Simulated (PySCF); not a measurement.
# C₅H₅NSi: core binding energies at several levels of theory, part 4 of 4

PySCF 2.14.0. Atoms count from 0.

## (9) Core-electron binding energies: SCAN, X2C

What the job is given:

```
{"job": {"kind": "xps", "basis": "def2-TZVP"}, "charge": 0, "multiplicity": 1}
C     -0.558760     2.457704     1.005161
C     -0.474297     1.453886     0.321172
Si    -0.241835    -0.071046    -0.680046
C     -1.442508    -1.332031    -0.119723
C     -2.248899    -2.159606     0.259835
N      1.369222    -0.728528    -0.500229
C      2.276263    -0.250990     0.236177
H     -0.646440     3.345571     1.606591
H     -0.457715     0.233896    -2.117027
H     -2.961847    -2.893199     0.592925
H      3.268157    -0.738234     0.282112
H      2.158574     0.654582     0.868909
```

With the program's defaults for keys left out, this is: delta-SCF UKS SCAN, def2-TZVP on the ionised atom, pcseg-1 elsewhere, spin-free X2C.

What it wrote:

```text
ground state, core basis on atom 0 (C), 144 functions
  cycle   1  E = -538.02387009  |g| = 6.26e-01
  cycle   2  E = -537.84396935  |g| = 1.01e+00
  cycle   3  E = -538.08262978  |g| = 4.06e-01
  cycle   4  E = -538.12631567  |g| = 7.68e-02
  cycle   5  E = -538.12705030  |g| = 5.55e-02
  cycle   6  E = -538.12785939  |g| = 7.51e-03
  cycle   7  E = -538.12786927  |g| = 4.07e-03
  cycle   8  E = -538.12787092  |g| = 3.19e-03
  cycle   9  E = -538.12787240  |g| = 4.39e-04
  E(ground) = -538.17247411 Eh
hole in C 1s of atom 0
  cycle   1  E = -526.86750749  |g| = 1.46e+00
  cycle   2  E = -521.86424465  |g| = 2.69e+00
  cycle   3  E = -526.72965198  |g| = 1.06e+00
  cycle   4  E = -527.10194548  |g| = 8.12e-01
  cycle   5  E = -527.37443478  |g| = 3.28e-01
  cycle   6  E = -527.42041640  |g| = 1.50e-01
  cycle   7  E = -527.43073201  |g| = 7.11e-02
  cycle   8  E = -527.43350454  |g| = 2.16e-02
  cycle   9  E = -527.43395419  |g| = 1.03e-02
  cycle  10  E = -527.43409366  |g| = 7.56e-03
  cycle  11  E = -527.43422632  |g| = 5.32e-03
  cycle  12  E = -527.43426453  |g| = 4.11e-03
  cycle  13  E = -527.43427786  |g| = 1.88e-03
  cycle  14  E = -527.43428200  |g| = 5.27e-04
  cycle  15  E = -527.43428264  |g| = 3.67e-04
  E(ion) = -527.47744001 Eh   <S^2> = 0.8430   hole on atom = 1.000   binding energy = 291.027 eV
ground state, core basis on atom 1 (C), 144 functions
  cycle   1  E = -538.12866861  |g| = 3.87e-02
  cycle   2  E = -538.12583917  |g| = 1.09e-01
  cycle   3  E = -538.12902536  |g| = 9.07e-03
  cycle   4  E = -538.12904045  |g| = 6.69e-03
  cycle   5  E = -538.12904969  |g| = 1.27e-03
  cycle   6  E = -538.12905143  |g| = 3.15e-04
  E(ground) = -538.17371216 Eh
hole in C 1s of atom 1
  cycle   1  E = -526.88492417  |g| = 1.47e+00
  cycle   2  E = -521.89536773  |g| = 2.57e+00
  cycle   3  E = -525.14307381  |g| = 1.87e+00
  cycle   4  E = -527.33669643  |g| = 3.70e-01
  cycle   5  E = -527.31516276  |g| = 5.13e-01
  cycle   6  E = -527.43598333  |g| = 1.18e-01
  cycle   7  E = -527.43876306  |g| = 1.01e-01
  cycle   8  E = -527.44393535  |g| = 4.03e-02
  cycle   9  E = -527.44491241  |g| = 1.21e-02
  cycle  10  E = -527.44511989  |g| = 8.95e-03
  cycle  11  E = -527.44531169  |g| = 6.26e-03
  cycle  12  E = -527.44538950  |g| = 5.98e-03
  cycle  13  E = -527.44543531  |g| = 1.86e-03
  cycle  14  E = -527.44543910  |g| = 7.58e-04
  cycle  15  E = -527.44543918  |g| = 3.72e-04
  E(ion) = -527.48838843 Eh   <S^2> = 0.8564   hole on atom = 1.000   binding energy = 290.762 eV
ground state, core basis on atom 2 (Si), 146 functions
  cycle   1  E = -538.15792767  |g| = 5.77e-02
  cycle   2  E = -538.15344736  |g| = 1.38e-01
  cycle   3  E = -538.15836483  |g| = 3.33e-02
  cycle   4  E = -538.15863218  |g| = 5.19e-03
  cycle   5  E = -538.15863454  |g| = 3.85e-03
  cycle   6  E = -538.15863838  |g| = 9.60e-04
  cycle   7  E = -538.15863814  |g| = 2.11e-04
  E(ground) = -538.16082155 Eh
hole in Si 1s of atom 2
  cycle   1  E = -469.17787997  |g| = 2.96e+00
  cycle   2  E = -468.29998280  |g| = 2.17e+00
  cycle   3  E = -468.19863439  |g| = 1.75e+00
  cycle   4  E = -469.92455181  |g| = 6.09e-01
  cycle   5  E = -470.09053668  |g| = 2.19e-01
  cycle   6  E = -470.11490476  |g| = 6.01e-02
  cycle   7  E = -470.11675494  |g| = 2.43e-02
  cycle   8  E = -470.11698981  |g| = 1.35e-02
  cycle   9  E = -470.11706748  |g| = 5.10e-03
  cycle  10  E = -470.11708119  |g| = 2.12e-03
  cycle  11  E = -470.11708275  |g| = 1.23e-03
  cycle  12  E = -470.11708412  |g| = 3.44e-04
  E(ion) = -470.12831446 Eh   <S^2> = 0.7520   hole on atom = 1.000   binding energy = 1851.259 eV
hole in Si 2p of atom 2
  cycle   1  E = -533.85717184  |g| = 1.19e+00
  cycle   2  E = -532.93590671  |g| = 1.56e+00
  cycle   3  E = -533.57758220  |g| = 1.02e+00
  cycle   4  E = -534.14323734  |g| = 2.75e-01
  cycle   5  E = -534.17736756  |g| = 9.32e-02
  cycle   6  E = -534.18178885  |g| = 2.74e-02
  cycle   7  E = -534.18213730  |g| = 1.41e-02
  cycle   8  E = -534.18223053  |g| = 4.77e-03
  cycle   9  E = -534.18224012  |g| = 2.31e-03
  cycle  10  E = -534.18224338  |g| = 1.16e-03
  cycle  11  E = -534.18224406  |g| = 4.09e-04
  E(ion) = -534.19776625 Eh   <S^2> = 0.7516   hole on atom = 1.003   binding energy = 107.840 eV
  2p3/2 = 107.658 eV   2p1/2 = 108.270 eV
ground state, core basis on atom 5 (N), 144 functions
  cycle   1  E = -538.13920546  |g| = 2.30e-02
  cycle   2  E = -538.13908437  |g| = 3.04e-02
  cycle   3  E = -538.13925435  |g| = 1.47e-02
  cycle   4  E = -538.13930222  |g| = 3.17e-03
  cycle   5  E = -538.13930226  |g| = 2.48e-03
  cycle   6  E = -538.13930425  |g| = 4.41e-04
  E(ground) = -538.18181556 Eh
hole in N 1s of atom 5
  cycle   1  E = -522.55382294  |g| = 1.80e+00
  cycle   2  E = -520.29681442  |g| = 2.29e+00
  cycle   3  E = -522.67319606  |g| = 9.59e-01
  cycle   4  E = -523.12873847  |g| = 4.98e-01
  cycle   5  E = -523.10077584  |g| = 5.18e-01
  cycle   6  E = -523.24709208  |g| = 1.19e-01
  cycle   7  E = -523.25343994  |g| = 2.81e-02
  cycle   8  E = -523.25389816  |g| = 7.36e-03
  cycle   9  E = -523.25391869  |g| = 7.05e-03
  cycle  10  E = -523.25394020  |g| = 4.30e-03
  cycle  11  E = -523.25395471  |g| = 1.26e-03
  cycle  12  E = -523.25395518  |g| = 6.69e-04
  cycle  13  E = -523.25395676  |g| = 3.25e-04
  E(ion) = -523.29577077 Eh   <S^2> = 0.7811   hole on atom = 1.000   binding energy = 405.070 eV
ground state, core basis on atom 6 (C), 144 functions
  cycle   1  E = -538.12741980  |g| = 1.62e-02
  cycle   2  E = -538.12728784  |g| = 2.72e-02
  cycle   3  E = -538.12744543  |g| = 1.16e-02
  cycle   4  E = -538.12747501  |g| = 4.37e-03
  cycle   5  E = -538.12748045  |g| = 1.58e-03
  cycle   6  E = -538.12748096  |g| = 4.17e-04
  E(ground) = -538.17142399 Eh
hole in C 1s of atom 6
  cycle   1  E = -526.81892410  |g| = 1.46e+00
  cycle   2  E = -524.61338942  |g| = 2.09e+00
  cycle   3  E = -525.30454339  |g| = 1.60e+00
  cycle   4  E = -527.26853398  |g| = 4.70e-01
  cycle   5  E = -527.27873628  |g| = 4.45e-01
  cycle   6  E = -527.36183146  |g| = 1.62e-01
  cycle   7  E = -527.37421868  |g| = 6.64e-02
  cycle   8  E = -527.37646412  |g| = 2.07e-02
  cycle   9  E = -527.37680871  |g| = 8.93e-03
  cycle  10  E = -527.37688794  |g| = 1.11e-02
  cycle  11  E = -527.37699373  |g| = 5.28e-03
  cycle  12  E = -527.37707816  |g| = 3.36e-03
  cycle  13  E = -527.37712016  |g| = 1.75e-03
  cycle  14  E = -527.37712463  |g| = 8.82e-04
  cycle  15  E = -527.37712634  |g| = 4.51e-04
  E(ion) = -527.41954758 Eh   <S^2> = 0.8376   hole on atom = 1.000   binding energy = 292.573 eV
```

Run time: 47 s. Hardware: 1 thread of Arm Neoverse V1, shared host; peak memory 0.52 GiB.

The holes in one table. −ε is the ground-state orbital energy:

| hole | stands for | environment | ΔSCF (eV; 2p as the shell's mean) | −ε (eV) | ⟨S²⟩ |
| --- | --- | --- | --- | --- | --- |
| C1s on C0 | C0, C4 | terminal alkyne carbon | 291.03 | 274.0 | 0.843 |
| C1s on C1 | C1, C3 | alkyne carbon | 290.76 (doubtful) | 273.6 | 0.856 |
| Si1s on Si2 | Si2 | silicon bonded to 2 C, N, H | 1851.26 | 1795.3 | 0.752 |
| Si2p on Si2 | Si2 | silicon bonded to 2 C, N, H | 107.86 | 97.1 | 0.752 |
| N1s on N5 | N5 | imine nitrogen | 405.07 | 385.9 | 0.781 |
| C1s on C6 | C6 | C=N carbon | 292.57 | 275.3 | 0.838 |

Each hole run stands for the others of its class of like atoms.

Doubtful: the ion did not converge, its hole moved, or its ⟨S²⟩ is well above 0.75. Rows just under that mark are hardly safer.

With the spin-orbit splitting: Si2 2p3/2 107.66, 2p1/2 108.27 eV. The table gives each 2p level as the mean over the whole 2p shell (two parts 2p3/2, one part 2p1/2), which differs a little from the single hole in the log.

## (10) Core-electron binding energies: SCAN, non-relativistic

The job, as its differences from that of step 9:

```diff
@@ -1,2 +1,2 @@
-{"job": {"kind": "xps", "basis": "def2-TZVP"}, "charge": 0, "multiplicity": 1}
+{"job": {"kind": "xps", "x2c": false}, "charge": 0, "multiplicity": 1}
 C     -0.558760     2.457704     1.005161
```

With the program's defaults for keys left out, this is: delta-SCF UKS SCAN, pcX-2 on the ionised atom, pcseg-1 elsewhere, non-relativistic.

What it wrote:

```text
ground state, core basis on atom 0 (C), 158 functions
  cycle   1  E = -537.37366367  |g| = 6.30e-01
  cycle   2  E = -537.19827630  |g| = 1.01e+00
  cycle   3  E = -537.43169128  |g| = 4.09e-01
  cycle   4  E = -537.47565711  |g| = 7.88e-02
  cycle   5  E = -537.47635356  |g| = 5.95e-02
  cycle   6  E = -537.47727636  |g| = 7.59e-03
  cycle   7  E = -537.47728913  |g| = 4.23e-03
  cycle   8  E = -537.47729076  |g| = 3.22e-03
  cycle   9  E = -537.47729339  |g| = 4.33e-04
  E(ground) = -537.52160723 Eh
hole in C 1s of atom 0
  cycle   1  E = -526.21870969  |g| = 1.50e+00
  cycle   2  E = -521.09490317  |g| = 2.88e+00
  cycle   3  E = -526.13323647  |g| = 1.05e+00
  cycle   4  E = -526.45139764  |g| = 8.49e-01
  cycle   5  E = -526.74506670  |g| = 3.19e-01
  cycle   6  E = -526.79467377  |g| = 1.19e-01
  cycle   7  E = -526.79947009  |g| = 7.86e-02
  cycle   8  E = -526.80269580  |g| = 2.67e-02
  cycle   9  E = -526.80326467  |g| = 1.20e-02
  cycle  10  E = -526.80342255  |g| = 9.62e-03
  cycle  11  E = -526.80356537  |g| = 6.21e-03
  cycle  12  E = -526.80361329  |g| = 3.51e-03
  cycle  13  E = -526.80362918  |g| = 1.36e-03
  cycle  14  E = -526.80363109  |g| = 3.77e-04
  E(ion) = -526.84673750 Eh   <S^2> = 0.8529   hole on atom = 1.000   binding energy = 290.478 eV
ground state, core basis on atom 1 (C), 158 functions
  cycle   1  E = -537.47773219  |g| = 5.24e-02
  cycle   2  E = -537.47525153  |g| = 1.03e-01
  cycle   3  E = -537.47785361  |g| = 2.79e-02
  cycle   4  E = -537.47800512  |g| = 1.54e-02
  cycle   5  E = -537.47807158  |g| = 2.76e-03
  cycle   6  E = -537.47807217  |g| = 3.90e-04
  E(ground) = -537.52249530 Eh
hole in C 1s of atom 1
  cycle   1  E = -526.23669320  |g| = 1.51e+00
  cycle   2  E = -521.16796113  |g| = 2.74e+00
  cycle   3  E = -525.65831925  |g| = 1.27e+00
  cycle   4  E = -526.72296047  |g| = 4.25e-01
  cycle   5  E = -526.72290783  |g| = 4.24e-01
  cycle   6  E = -526.80180868  |g| = 1.43e-01
  cycle   7  E = -526.81224495  |g| = 5.53e-02
  cycle   8  E = -526.81403605  |g| = 2.29e-02
  cycle   9  E = -526.81439329  |g| = 1.67e-02
  cycle  10  E = -526.81473391  |g| = 8.86e-03
  cycle  11  E = -526.81487957  |g| = 6.66e-03
  cycle  12  E = -526.81496621  |g| = 3.50e-03
  cycle  13  E = -526.81498601  |g| = 1.25e-03
  cycle  14  E = -526.81498807  |g| = 5.36e-04
  cycle  15  E = -526.81498923  |g| = 2.25e-04
  E(ion) = -526.85778272 Eh   <S^2> = 0.8672   hole on atom = 1.000   binding energy = 290.202 eV
ground state, core basis on atom 2 (Si), 169 functions
  cycle   1  E = -537.51697443  |g| = 4.34e-02
  cycle   2  E = -537.51403576  |g| = 1.10e-01
  cycle   3  E = -537.51729527  |g| = 1.86e-02
  cycle   4  E = -537.51737150  |g| = 6.99e-03
  cycle   5  E = -537.51737594  |g| = 5.01e-03
  cycle   6  E = -537.51738406  |g| = 6.46e-04
  cycle   7  E = -537.51738563  |g| = 3.64e-04
  E(ground) = -537.52026237 Eh
hole in Si 1s of atom 2
  cycle   1  E = -468.72420386  |g| = 4.32e+00
  cycle   2  E = -467.88625906  |g| = 2.52e+00
  cycle   3  E = -467.36170509  |g| = 1.96e+00
  cycle   4  E = -469.41639400  |g| = 8.27e-01
  cycle   5  E = -469.73408516  |g| = 2.87e-01
  cycle   6  E = -469.77433500  |g| = 7.87e-02
  cycle   7  E = -469.77684819  |g| = 4.19e-02
  cycle   8  E = -469.77754750  |g| = 2.17e-02
  cycle   9  E = -469.77776115  |g| = 6.96e-03
  cycle  10  E = -469.77778618  |g| = 3.00e-03
  cycle  11  E = -469.77778869  |g| = 1.66e-03
  cycle  12  E = -469.77779025  |g| = 3.65e-04
  E(ion) = -469.78855165 Eh   <S^2> = 0.7523   hole on atom = 1.000   binding energy = 1843.074 eV
hole in Si 2p of atom 2
  cycle   1  E = -533.21786436  |g| = 1.24e+00
  cycle   2  E = -532.31332956  |g| = 1.61e+00
  cycle   3  E = -532.95184343  |g| = 1.02e+00
  cycle   4  E = -533.50887396  |g| = 2.77e-01
  cycle   5  E = -533.54233906  |g| = 9.95e-02
  cycle   6  E = -533.54731080  |g| = 2.84e-02
  cycle   7  E = -533.54765703  |g| = 1.61e-02
  cycle   8  E = -533.54776834  |g| = 6.49e-03
  cycle   9  E = -533.54778647  |g| = 2.67e-03
  cycle  10  E = -533.54779122  |g| = 1.28e-03
  cycle  11  E = -533.54779146  |g| = 5.57e-04
  cycle  12  E = -533.54779238  |g| = 2.06e-04
  E(ion) = -533.56245872 Eh   <S^2> = 0.7515   hole on atom = 1.003   binding energy = 107.697 eV
  2p3/2 = 107.470 eV   2p1/2 = 108.088 eV
ground state, core basis on atom 5 (N), 158 functions
  cycle   1  E = -537.48837940  |g| = 5.12e-02
  cycle   2  E = -537.48812637  |g| = 4.18e-02
  cycle   3  E = -537.48811119  |g| = 4.15e-02
  cycle   4  E = -537.48849794  |g| = 6.02e-03
  cycle   5  E = -537.48850147  |g| = 4.45e-03
  cycle   6  E = -537.48850722  |g| = 4.47e-04
  E(ground) = -537.53085704 Eh
hole in N 1s of atom 5
  cycle   1  E = -521.91070663  |g| = 1.86e+00
  cycle   2  E = -519.60947183  |g| = 2.49e+00
  cycle   3  E = -522.16723742  |g| = 8.55e-01
  cycle   4  E = -522.47557454  |g| = 5.51e-01
  cycle   5  E = -522.50608346  |g| = 4.70e-01
  cycle   6  E = -522.62539881  |g| = 1.24e-01
  cycle   7  E = -522.63194491  |g| = 2.61e-02
  cycle   8  E = -522.63232833  |g| = 8.22e-03
  cycle   9  E = -522.63235141  |g| = 7.52e-03
  cycle  10  E = -522.63237750  |g| = 4.28e-03
  cycle  11  E = -522.63239068  |g| = 1.21e-03
  cycle  12  E = -522.63239273  |g| = 6.30e-04
  cycle  13  E = -522.63239351  |g| = 3.19e-04
  E(ion) = -522.67410154 Eh   <S^2> = 0.7842   hole on atom = 1.000   binding energy = 404.273 eV
ground state, core basis on atom 6 (C), 158 functions
  cycle   1  E = -537.47584037  |g| = 3.90e-02
  cycle   2  E = -537.47580426  |g| = 1.80e-02
  cycle   3  E = -537.47564235  |g| = 3.03e-02
  cycle   4  E = -537.47586721  |g| = 9.12e-03
  cycle   5  E = -537.47589143  |g| = 1.35e-03
  cycle   6  E = -537.47588798  |g| = 7.24e-04
  cycle   7  E = -537.47588756  |g| = 9.48e-05
  E(ground) = -537.51957609 Eh
hole in C 1s of atom 6
  cycle   1  E = -526.16904492  |g| = 1.49e+00
  cycle   2  E = -523.90162741  |g| = 2.26e+00
  cycle   3  E = -525.71980657  |g| = 1.25e+00
  cycle   4  E = -526.63892449  |g| = 4.76e-01
  cycle   5  E = -526.64636414  |g| = 4.41e-01
  cycle   6  E = -526.72294986  |g| = 1.94e-01
  cycle   7  E = -526.74266612  |g| = 4.41e-02
  cycle   8  E = -526.74369347  |g| = 1.68e-02
  cycle   9  E = -526.74393267  |g| = 1.14e-02
  cycle  10  E = -526.74406056  |g| = 8.88e-03
  cycle  11  E = -526.74413304  |g| = 5.84e-03
  cycle  12  E = -526.74423563  |g| = 2.83e-03
  cycle  13  E = -526.74425435  |g| = 1.54e-03
  cycle  14  E = -526.74425595  |g| = 6.37e-04
  cycle  15  E = -526.74425619  |g| = 3.69e-04
  E(ion) = -526.78668449 Eh   <S^2> = 0.8471   hole on atom = 1.000   binding energy = 292.057 eV
```

Run time: 49 s. Hardware: 1 thread of Arm Neoverse V1, shared host; peak memory 0.69 GiB.

Binding energies by hole, beside the orbital energy of the ground state; the difference holds orbital relaxation and, for a density functional, its self-interaction error:

| hole | stands for | environment | ΔSCF (eV; 2p as the shell's mean) | −ε (eV) | ⟨S²⟩ |
| --- | --- | --- | --- | --- | --- |
| C1s on C0 | C0, C4 | terminal alkyne carbon | 290.48 (doubtful) | 274.0 | 0.853 |
| C1s on C1 | C1, C3 | alkyne carbon | 290.20 (doubtful) | 273.6 | 0.867 |
| Si1s on Si2 | Si2 | silicon bonded to 2 C, N, H | 1843.07 | 1790.2 | 0.752 |
| Si2p on Si2 | Si2 | silicon bonded to 2 C, N, H | 107.68 | 97.1 | 0.751 |
| N1s on N5 | N5 | imine nitrogen | 404.27 | 385.8 | 0.784 |
| C1s on C6 | C6 | C=N carbon | 292.06 | 275.3 | 0.847 |

Each hole run stands for the others of its class of like atoms.

Doubtful: the ion did not converge, its hole moved, or its ⟨S²⟩ is well above 0.75. Rows just under that mark are hardly safer.

With the spin-orbit splitting: Si2 2p3/2 107.47, 2p1/2 108.09 eV. The table gives each 2p level as the mean over the whole 2p shell (two parts 2p3/2, one part 2p1/2), which differs a little from the single hole in the log.

## (11) Results

This closing draws on all 4 parts.

| quantity | value |
| --- | --- |
| point group | C1 |
| rotational constants (main isotopes) | 2.51, 1.84, 1.20 GHz |
| Si1s binding energies, SCAN/pcX-2 | Si2 1847.43 eV |
| Si2p binding energies, SCAN/pcX-2 | Si2 107.64 eV |
| N1s binding energies, SCAN/pcX-2 | N5 404.49 eV |
| C1s binding energies, SCAN/pcX-2 (standing for 1 of 5 atoms) | C6 292.16 eV |
| C1s binding energies, B3LYP/pcX-2 | C6 292.33, C0 290.79, C1 290.46 eV |
| Si1s binding energies, B3LYP/pcX-2 | Si2 1846.13 eV |
| Si2p binding energies, B3LYP/pcX-2 | Si2 107.65 eV |
| N1s binding energies, B3LYP/pcX-2 | N5 404.43 eV |
| C1s binding energies, PBE0/pcX-2 | C6 291.76, C0 290.25, C1 289.96 eV |
| Si1s binding energies, PBE0/pcX-2 | Si2 1845.28 eV |
| Si2p binding energies, PBE0/pcX-2 | Si2 107.31 eV |
| N1s binding energies, PBE0/pcX-2 | N5 403.97 eV |
| C1s binding energies, PBE/pcX-2 | C6 291.24, C0 289.73, C1 289.49 eV |
| Si1s binding energies, PBE/pcX-2 | Si2 1844.03 eV |
| Si2p binding energies, PBE/pcX-2 | Si2 106.89 eV |
| N1s binding energies, PBE/pcX-2 | N5 403.67 eV |
| Si1s binding energies, HF/pcX-2 | Si2 1848.54 eV |
| Si2p binding energies, HF/pcX-2 | Si2 107.27 eV |
| N1s binding energies, HF/pcX-2 | N5 403.82 eV |
| C1s binding energies, SCAN/pcX-1 (standing for 3 of 5 atoms) | C6 292.18, C0 290.64 eV |
| Si1s binding energies, SCAN/pcX-1 | Si2 1847.60 eV |
| Si2p binding energies, SCAN/pcX-1 | Si2 107.91 eV |
| N1s binding energies, SCAN/pcX-1 | N5 404.52 eV |
| C1s binding energies, SCAN/def2-TZVP (standing for 3 of 5 atoms) | C6 292.57, C0 291.03 eV |
| Si1s binding energies, SCAN/def2-TZVP | Si2 1851.26 eV |
| Si2p binding energies, SCAN/def2-TZVP | Si2 107.86 eV |
| N1s binding energies, SCAN/def2-TZVP | N5 405.07 eV |
| Si1s binding energies, SCAN/pcX-2, non-relativistic | Si2 1843.07 eV |
| Si2p binding energies, SCAN/pcX-2, non-relativistic | Si2 107.68 eV |
| N1s binding energies, SCAN/pcX-2, non-relativistic | N5 404.27 eV |
| C1s binding energies, SCAN/pcX-2, non-relativistic (standing for 1 of 5 atoms) | C6 292.06 eV |

Single values in the summary come from the first sound run of each kind (SCAN/pcX-2), which need not be the best level. The start of the PBE0/def2-SVP relaxation was shaken at random by about 0.01 Å, so part of the energy gained, and of the first lengths quoted, undoes that. Relaxing lowered the energy by 0.197 eV in 6 steps; the close pair that moved most is Si2–H8, from 1.436 to 1.485 Å. No frequency check was run at this level, so the end point may be a saddle. At B3LYP/pcX-2: C6 (C=N carbon) binds its C1s electron 1.87 eV more tightly than C1 (alkyne carbon). At PBE0/pcX-2: C6 (C=N carbon) binds its C1s electron 1.80 eV more tightly than C1 (alkyne carbon). At PBE/pcX-2: The C1s levels kept as sound span 1.75 eV, from C1 (alkyne carbon) up to C6 (C=N carbon). At SCAN/pcX-1: The C1s levels kept as sound span 1.55 eV, from C0 (terminal alkyne carbon) up to C6 (C=N carbon). Only 3 of the 5 C atoms are covered by sound results. At SCAN/def2-TZVP: C6 (C=N carbon) binds its C1s electron 1.55 eV more tightly than C0 (terminal alkyne carbon).
